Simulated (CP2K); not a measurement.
# SnH2 (SMILES [H][Sn][H]) at PM3

Aim: the energy change on altering one bond length of SnH2 at PM3, from 2 runs. 

The calculation is run with CP2K 2026.2.

4 further runs of the same task are left out: 1 that didn't finish, 3 set aside as unsound or not needed.

## (1) The molecule

SnH2: 3 atoms, total charge 0, spin state singlet. SMILES: `[H][Sn][H]`. Geometry: a GFN2-xTB relaxation, a rough one for these elements and not checked as a minimum.

Bond lengths: Sn1–H2 1.800 Å, Sn1–H3 1.800 Å. Angles: H2–Sn1–H3 87.0°.

## (2) The energy at PM3

The input, molecule.xyz:

```xyz
3

Sn     0.005160    -0.008860    -0.870070
H      1.236480    -0.017770     0.442810
H     -1.241640     0.026630     0.427260
```

The input, mol.inp:

```
&GLOBAL
  PROJECT_NAME mol
  RUN_TYPE ENERGY
  PRINT_LEVEL MEDIUM
&END GLOBAL
&FORCE_EVAL
  METHOD QUICKSTEP
  &DFT
    # Quickstep
    &QS
      METHOD PM3
      EPS_DEFAULT 1.0E-10
      &SE
        &COULOMB
          CUTOFF [angstrom] 50
          RC_RANGE [angstrom] 0
        &END COULOMB
        &EXCHANGE
          CUTOFF [angstrom] 50
          RC_RANGE [angstrom] 0
        &END EXCHANGE
      &END SE
    &END QS
    # cluster boundary conditions
    &POISSON
      PERIODIC NONE
      POISSON_SOLVER ANALYTIC
    &END POISSON
    # self-consistent field
    &SCF
      SCF_GUESS ATOMIC
      EPS_SCF 1.0E-06
      MAX_SCF 30
      &OT
        MINIMIZER CG
        PRECONDITIONER FULL_ALL
      &END OT
      &OUTER_SCF
        EPS_SCF 1.0E-06
        MAX_SCF 8
      &END OUTER_SCF
    &END SCF
    &PRINT
      &MOMENTS
        PERIODIC F
        REFERENCE COM
        MAX_MOMENT 1
      &END MOMENTS
      &MO_CUBES
        NLUMO 1
        NHOMO -1
        WRITE_CUBE F
      &END MO_CUBES
      &HIRSHFELD OFF
      &END HIRSHFELD
    &END PRINT
  &END DFT
  &SUBSYS
    &CELL
      ABC 14.5 12 13.3
      PERIODIC NONE
    &END CELL
    &TOPOLOGY
      COORD_FILE_NAME molecule.xyz
      COORD_FILE_FORMAT XYZ
      &CENTER_COORDINATES
      &END CENTER_COORDINATES
    &END TOPOLOGY
  &END SUBSYS
&END FORCE_EVAL
```

Started as:

```sh
$ OMP_NUM_THREADS=1 cp2k.psmp -i mol.inp -o mol.out
```

Output:

```text
CP2K| version string:                                       CP2K version 2026.2
[...]
 GLOBAL| Method name                                                        CP2K
[...]
 GLOBAL| Run type                                                         ENERGY
[...]
                             - Atoms:                                          3
[...]
                             - Spherical basis functions:                      6
[...]
 Number of electrons:                                                          6
[...]
     1 OT CG       0.15E+00    0.0     0.19645376        -3.6613648229 -3.66E+00
[...]
    15 OT CG       0.29E+00    0.0     0.00000084        -4.0531779853 -5.43E-11
  *** SCF run converged in    15 steps ***
  Core-core repulsion energy [eV]:                             60.78502338968327
  Core Hamiltonian energy [eV]:                              -148.32737216351248
  Two-electron integral energy [eV]:                          -45.50046644679004
  Electronic energy [eV]:                                    -171.07760538690752
  Total energy [eV]:                                         -110.29258199722423
  Atomic reference energy [eV]:                               112.68402183816958
  Heat of formation [kcal/mol]:                                55.14791720858837
[...]
 SE_DIPOLE| Moment [Debye]          0.00041028      -0.00011673      -0.01068564
 SE_DIPOLE| Derivative [a.u.]       0.00000000       0.00000000       0.00000000
 *** WARNING in qs_scf_post_se.F:140 :: Printing of MO cube files not ***
 *** implemented for Semi-Empirical method.                           ***
 ENERGY| Total FORCE_EVAL ( QS ) energy [hartree]             -4.053177985310380
[...]
```

It took 0.4 s on 1 thread of Arm Neoverse V1, shared host.

## (3) The distorted shape at the same level

The input, molecule.xyz:

```xyz
3

Sn    -0.117997    -0.007969    -1.001384
H      1.236480    -0.017770     0.442810
H     -1.364797     0.027521     0.295946
```

The input, run.inp:

```
&GLOBAL
  PROJECT_NAME run
  RUN_TYPE ENERGY
  PRINT_LEVEL MEDIUM
&END GLOBAL

&FORCE_EVAL
  METHOD Quickstep
  &DFT
    CHARGE 0
    MULTIPLICITY 1
    &QS
      METHOD PM3
      EPS_DEFAULT 1.0E-10
      &SE
        &COULOMB
          CUTOFF [angstrom] 50
          RC_RANGE [angstrom] 0
        &END COULOMB
        &EXCHANGE
          CUTOFF [angstrom] 50
          RC_RANGE [angstrom] 0
        &END EXCHANGE
      &END SE
    &END QS
    &POISSON
      PERIODIC NONE
      POISSON_SOLVER ANALYTIC
    &END POISSON
    &SCF
      SCF_GUESS ATOMIC
      EPS_SCF 1.0E-06
      MAX_SCF 30
      &OT ON
        MINIMIZER CG
        PRECONDITIONER FULL_ALL
      &END OT
      &OUTER_SCF
        EPS_SCF 1.0E-06
        MAX_SCF 8
      &END OUTER_SCF
    &END SCF
    &PRINT
      &MOMENTS
        PERIODIC F
        REFERENCE COM
        MAX_MOMENT 1
      &END MOMENTS
      &MO_CUBES
        NLUMO 1
        NHOMO -1
        WRITE_CUBE F
      &END MO_CUBES
      &HIRSHFELD OFF
      &END HIRSHFELD
    &END PRINT
  &END DFT
  &SUBSYS
    &CELL
      ABC [angstrom] 14.6 12 13.4
      PERIODIC NONE
    &END CELL
    &TOPOLOGY
      COORD_FILE_NAME molecule.xyz
      COORD_FILE_FORMAT XYZ
      &CENTER_COORDINATES
      &END CENTER_COORDINATES
    &END TOPOLOGY
  &END SUBSYS
&END FORCE_EVAL
```

Started as:

```sh
$ OMP_NUM_THREADS=1 cp2k.psmp run.inp > run.out
```

Output:

```text
CP2K| version string:                                       CP2K version 2026.2
[...]
 GLOBAL| Method name                                                        CP2K
[...]
 GLOBAL| Run type                                                         ENERGY
[...]
                             - Atoms:                                          3
[...]
                             - Spherical basis functions:                      6
[...]
 Number of electrons:                                                          6
[...]
     1 OT CG       0.15E+00    0.0     0.19834731        -3.6498114283 -3.65E+00
[...]
    16 OT CG       0.31E+00    0.0     0.00000054        -4.0380486358 -4.80E-12
  *** SCF run converged in    16 steps ***
  Core-core repulsion energy [eV]:                             58.48983621754704
  Core Hamiltonian energy [eV]:                              -148.58893439505883
  Two-electron integral energy [eV]:                          -39.56358656407967
  Electronic energy [eV]:                                    -168.37072767709867
  Total energy [eV]:                                         -109.88089145955163
  Atomic reference energy [eV]:                               112.68402183816958
  Heat of formation [kcal/mol]:                                64.64172729672055
[...]
 SE_DIPOLE| Moment [Debye]          0.19836981      -0.00283132       0.07295092
 SE_DIPOLE| Derivative [a.u.]       0.00000000       0.00000000       0.00000000
 *** WARNING in qs_scf_post_se.F:140 :: Printing of MO cube files not ***
 *** implemented for Semi-Empirical method.                           ***
 ENERGY| Total FORCE_EVAL ( QS ) energy [hartree]             -4.038048635776272
[...]
```

Wall time 0.41 s (1 thread of Arm Neoverse V1, shared host).

## (4) Summary of results

Level: PM3.

| quantity | value |
| --- | --- |
| first shape: total energy | -4.05318 Eh |
| first shape: dipole moment | 0.01 D |
| first shape: heat of formation | 55.1 kcal/mol |
| distorted shape: total energy | -4.03805 Eh |
| distorted shape: dipole moment | 0.21 D |
| distorted shape: heat of formation | 64.6 kcal/mol |
| energy change with the Sn1–H2 bond stretched from 1.800 to 1.980 Å | 0.412 eV |

With the Sn1–H2 bond stretched from 1.800 to 1.980 Å the energy rises by 0.41 eV (9.5 kcal/mol). The first shape isn't relaxed at this level, so the change isn't measured from a minimum.
